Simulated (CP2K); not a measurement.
**GFN2-xTB run of TiH2Cl2O2 (SMILES [OH][Ti]([OH])([Cl])[Cl])**

Aim: the energy difference between two shapes of TiH2Cl2O2 at GFN2-xTB, from 2 runs. The job is set up through an ASE script.

The results are computed with CP2K 2026.2.

### Step 1. The structure to begin with

The species is TiH2Cl2O2 (7 atoms), meant as a singlet with charge 0. SMILES: `[OH][Ti]([OH])([Cl])[Cl]`. Geometry: relaxed at PBE0-D4/def2-TZVP. This is one conformer, not always the lowest.

Bond lengths: O1–Ti2 1.759 Å, Ti2–O3 1.768 Å, Ti2–Cl4 2.199 Å, Ti2–Cl5 2.199 Å, O1–H6 0.958 Å, O3–H7 0.959 Å. Angles: O1–Ti2–O3 109.1°, O1–Ti2–Cl4 109.1°, O1–Ti2–Cl5 109.1°, O3–Ti2–Cl4 110.2°, O3–Ti2–Cl5 110.2°, Cl4–Ti2–Cl5 109.0°, Ti2–O1–H6 142.0°, Ti2–O3–H7 133.7°.

### Step 2. Energy and gradient at GFN2-xTB

run.py

```python
import numpy as np
from ase import Atoms
from ase.calculators.cp2k import CP2K

atoms = Atoms(['O', 'Ti', 'O', 'Cl', 'Cl', 'H', 'H'],
              positions=[(-1.057200, 0.222800, 0.982600),
                         (0.074700, 0.089100, -0.356900),
                         (1.448000, -0.906000, 0.142800),
                         (-0.945800, -0.831500, -2.073500),
                         (0.760400, 2.100200, -0.923900),
                         (-1.896700, 0.614400, 1.225700),
                         (1.677900, -1.356900, 0.957600)])
atoms.set_cell([19.6, 19.5, 19.3])
atoms.center()
template = """
&FORCE_EVAL
  METHOD QUICKSTEP
  &DFT
    ! Quickstep
    &QS
      METHOD XTB
      EPS_DEFAULT 1.0E-10
      &XTB
        GFN_TYPE TBLITE
        &TBLITE
          METHOD GFN2
        &END TBLITE
        CHECK_ATOMIC_CHARGES F
      &END XTB
    &END QS
    ! cluster boundary conditions
    &POISSON
      PERIODIC NONE
      POISSON_SOLVER ANALYTIC
    &END POISSON
    ! SCF settings
    &SCF
      SCF_GUESS ATOMIC
      EPS_SCF 1.0E-06
      MAX_SCF 150
      ADDED_MOS 8
      &DIAGONALIZATION
        ALGORITHM STANDARD
      &END DIAGONALIZATION
      &MIXING
        METHOD DIRECT_P_MIXING
        ALPHA 0.4
      &END MIXING
      &SMEAR ON
        METHOD FERMI_DIRAC
        ELECTRONIC_TEMPERATURE [K] 300
      &END SMEAR
    &END SCF
    ! extra output
    &PRINT
      &MOMENTS
        PERIODIC F
        REFERENCE COM
        MAX_MOMENT 1
      &END MOMENTS
      &MO ON
        ENERGIES T
        OCCUPATION_NUMBERS T
        NDIGITS 6
        &EACH
          QS_SCF 0
        &END EACH
        ADD_LAST NUMERIC
      &END MO
      &HIRSHFELD OFF
      &END HIRSHFELD
    &END PRINT
  &END DFT
  &SUBSYS
  &END SUBSYS
&END FORCE_EVAL
"""
calculator = CP2K(command="cp2k.psmp -s", label="mol", inp=template, basis_set=None, basis_set_file=None, potential_file=None, pseudo_potential=None, xc=None, cutoff=None, max_scf=None, charge=None, uks=False,
            force_eval_method=None, print_level="LOW", poisson_solver=None, stress_tensor=False)
atoms.calc = calculator
e = atoms.get_potential_energy()
f = atoms.get_forces()
print(f"energy = {e:.6f} eV")
print("forces (eV/angstrom):")
for s, v in zip(atoms.get_chemical_symbols(), f):
    print(f"{s:2s} {v[0]:10.5f} {v[1]:10.5f} {v[2]:10.5f}")
```

Command:

```sh
OMP_NUM_THREADS=1 python run.py
```

The log of the run:

```text
energy = -543.464678 eV
forces (eV/angstrom):
O     0.38391   -0.04523   -0.45380
Ti    0.09863   -0.00709   -0.12562
O    -0.32870    0.29632   -0.26780
Cl    0.22120    0.27752    0.30677
Cl   -0.18944   -0.42930    0.03027
H    -0.38638    0.12092    0.26335
H     0.20078   -0.21313    0.24683
```

mol.out:

```text
CP2K| version string:                                       CP2K version 2026.2
 CP2K| Input file name                                                   mol.inp

[... 19 lines left out ...]
 *** WARNING in qs_kind_types.F:2330 :: Information provided in the input ***
[... 65 lines left out ...]
  Step     Update method      Time    Convergence         Total energy    Change
[... 27 lines left out ...]
  Repulsive potential energy:                                   0.06646568628655
[... 2 lines left out ...]
  Non-self consistent dispersion energy:                        0.00000716797712
[... 4 lines left out ...]
  Total energy:                                               -19.97196029335754
[... 3 lines left out ...]
 TB_DIPOLE| Ref. Point [Bohr]      18.76358635      18.18712864      17.76119222
[... 2 lines left out ...]
 TB_DIPOLE| Derivative [a.u.]       0.00000000       0.00000000       0.00000000
[... 39 lines left out ...]
 -------------------------------------------------------------------------------
```

Wall time 1.1 s (1 thread of Arm Neoverse V1, shared host).

### Step 3. The distorted shape, same level

run.py

```python
import numpy as np
from ase import Atoms
from ase.calculators.cp2k import CP2K

atoms = Atoms(['O', 'Ti', 'O', 'Cl', 'Cl', 'H', 'H'],
              positions=[(-1.141092, 0.366623, 1.112771),
                         (0.062206, 0.192299, -0.354172),
                         (1.320100, -0.908565, 0.178271),
                         (-0.869342, -0.929502, -2.068496),
                         (0.756917, 2.052713, -0.937837),
                         (-1.944422, 0.684058, 1.316751),
                         (1.563661, -1.491453, 0.827245)])
atoms.set_cell([19.5, 19.5, 19.4])
atoms.center()
template = """
&FORCE_EVAL
 METHOD QS
 &DFT
  CHARGE 0
  MULTIPLICITY 1
  &QS
   METHOD XTB
   EPS_DEFAULT 1.0E-10
   &XTB
    GFN_TYPE TBLITE
    &TBLITE
     METHOD GFN2
    &END TBLITE
    CHECK_ATOMIC_CHARGES F
   &END XTB
  &END QS
  &POISSON
   PERIODIC NONE
   POISSON_SOLVER ANALYTIC
  &END POISSON
  &SCF
   SCF_GUESS ATOMIC
   EPS_SCF 1.0E-06
   MAX_SCF 150
   ADDED_MOS 8
   &DIAGONALIZATION
    ALGORITHM STANDARD
   &END DIAGONALIZATION
   &MIXING
    METHOD DIRECT_P_MIXING
    ALPHA 0.4
   &END MIXING
   &SMEAR ON
    METHOD FERMI_DIRAC
    ELECTRONIC_TEMPERATURE [K] 300
   &END SMEAR
  &END SCF
  &PRINT
   &MOMENTS
    PERIODIC F
    REFERENCE COM
    MAX_MOMENT 1
   &END MOMENTS
   &MO ON
    ENERGIES T
    OCCUPATION_NUMBERS T
    NDIGITS 6
    &EACH
     QS_SCF 0
    &END EACH
    ADD_LAST NUMERIC
   &END MO
   &HIRSHFELD OFF
   &END HIRSHFELD
  &END PRINT
 &END DFT
 &SUBSYS
 &END SUBSYS
&END FORCE_EVAL
"""
calc = CP2K(command="cp2k.psmp -s", label="gas", inp=template, basis_set=None, basis_set_file=None, potential_file=None, pseudo_potential=None, xc=None, cutoff=None, max_scf=None, charge=None, uks=False,
            force_eval_method=None, print_level="LOW", poisson_solver=None, stress_tensor=False)
atoms.calc = calc
print("E / eV:", round(atoms.get_potential_energy(), 6))
forces = atoms.get_forces()
print(np.array2string(forces, precision=5, suppress_small=True))
print("largest force / (eV/A): %.4f" % np.linalg.norm(forces, axis=1).max())
```

Command:

```sh
OMP_NUM_THREADS=1 python run.py
```

The log of the run:

```text
E / eV: -542.729
[[ 4.97486 -1.7002  -2.43743]
 [-1.44374 -1.61655  1.06991]
 [-0.88785  2.25543 -2.32816]
 [ 0.24054  0.55972  0.54835]
 [ 0.35998  1.06334 -0.45615]
 [-4.21255  1.6291   1.21971]
 [ 0.96877 -2.19084  2.38377]]
largest force / (eV/A): 5.7949
```

gas.out:

```text
CP2K| version string:                                       CP2K version 2026.2
 CP2K| Input file name                                                   gas.inp

[... 19 lines left out ...]
 *** WARNING in qs_kind_types.F:2330 :: Information provided in the input ***
[... 65 lines left out ...]
  Step     Update method      Time    Convergence         Total energy    Change
[... 32 lines left out ...]
  Repulsive potential energy:                                   0.09328863666495
[... 2 lines left out ...]
  Non-self consistent dispersion energy:                        0.00000737374367
[... 4 lines left out ...]
  Total energy:                                               -19.94492461679334
[... 3 lines left out ...]
 TB_DIPOLE| Ref. Point [Bohr]      18.80280355      18.38357672      17.79490589
[... 2 lines left out ...]
 TB_DIPOLE| Derivative [a.u.]       0.00000000       0.00000000       0.00000000
[... 39 lines left out ...]
 -------------------------------------------------------------------------------
```

Wall time 1 s (1 thread of Arm Neoverse V1, shared host).

### Step 4. Results

At GFN2-xTB:

| quantity | value |
| --- | --- |
| first shape: total energy | -19.97196 Eh |
| first shape: dipole moment (from atomic charges alone) | 3.02 D |
| first shape: HOMO energy | -11.85 eV |
| first shape: LUMO energy | -7.01 eV |
| first shape: HOMO–LUMO gap | 4.84 eV |
| distorted shape: total energy | -19.94492 Eh |
| distorted shape: dipole moment (from atomic charges alone) | 2.15 D |
| distorted shape: HOMO energy | -11.86 eV |
| distorted shape: LUMO energy | -6.98 eV |
| distorted shape: HOMO–LUMO gap | 4.88 eV |
| energy change with the atoms displaced | 0.736 eV |

**Reading.** With the atoms displaced the energy rises by 0.74 eV (17.0 kcal/mol). The first shape isn't relaxed at this level, so the change isn't measured from a minimum. The dipole (first shape) comes from point charges on the atoms alone, without atomic dipoles, so it is partial. The dipole (distorted shape) comes from point charges on the atoms alone, without atomic dipoles, so it is partial.
